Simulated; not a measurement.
# PPt: the cost of one run

Computed with an electronic-structure code (DFT PBE, scalar-relativistic, plane waves, PAW, unless a step's input says otherwise).

### 1 The system as given

It takes space group Pmma (No. 51, orthorhombic). The conventional cell has a = 4.855 Å, b = 3.213 Å, c = 4.957 Å, α = 90.00°, β = 90.00°, γ = 90.00°. Around P (site symmetry mm2) lie 8 Pt at 2.95 to 2.98 Å. Pt (site symmetry mm2) has 8 P at 2.95 to 2.98 Å and 4 Pt at 3.06 to 3.21 Å as nearest neighbours.

Coordinates:

```
CELL_PARAMETERS angstrom
4.85459 0.00000 0.00000
0.00000 3.21259 0.00000
0.00000 0.00000 4.95658
ATOMIC_POSITIONS crystal
P 0.75000 0.00000 0.68700
P 0.25000 0.00000 0.31300
Pt 0.75000 0.50000 0.18800
Pt 0.25000 0.50000 0.81200
```

(A quick probe on a coarse mesh, which set the mesh and smearing, is not shown.)

### 3 A loose first relaxation

File input.yaml:

```yaml
crystal:
  lattice:
    - [4.8545879777, 0.0, 0.0]
    - [0.0, 3.2125949852, 0.0]
    - [0.0, 0.0, 4.9565751201]
  atoms:
    - { symbol: P, position: [0.75, 0.0, 0.687] }
    - { symbol: P, position: [0.25, 0.0, 0.313] }
    - { symbol: Pt, position: [0.75, 0.5, 0.188] }
    - { symbol: Pt, position: [0.25, 0.5, 0.812] }
basis:
  ecutwfc: 420
kpoints:
  mp_grid: { grid: [4, 6, 4] }
hamiltonian:
  xc: pbe
scf:
  occupations: { method: gaussian, width: 0.1 }
  lower_state_search: "off"
output:
  forces: true
  stress: true
  eigenvalues: true
relax:
  adjacent_minimum: "off"
  f_tol: 0.04
  max_steps: 70
  cell: { stress_tol: 0.4 }
```

On the command line:

```
> dft run input.yaml --threads 1 --pin off --max-ram 2560MiB --backend cpu --events-out ev --progress --plain --runs-dir out
```

Q: Estimate wall time and peak memory on 1 thread of Arm Neoverse V1, shared host.

About 59 s, with a peak of 0.37 GiB.
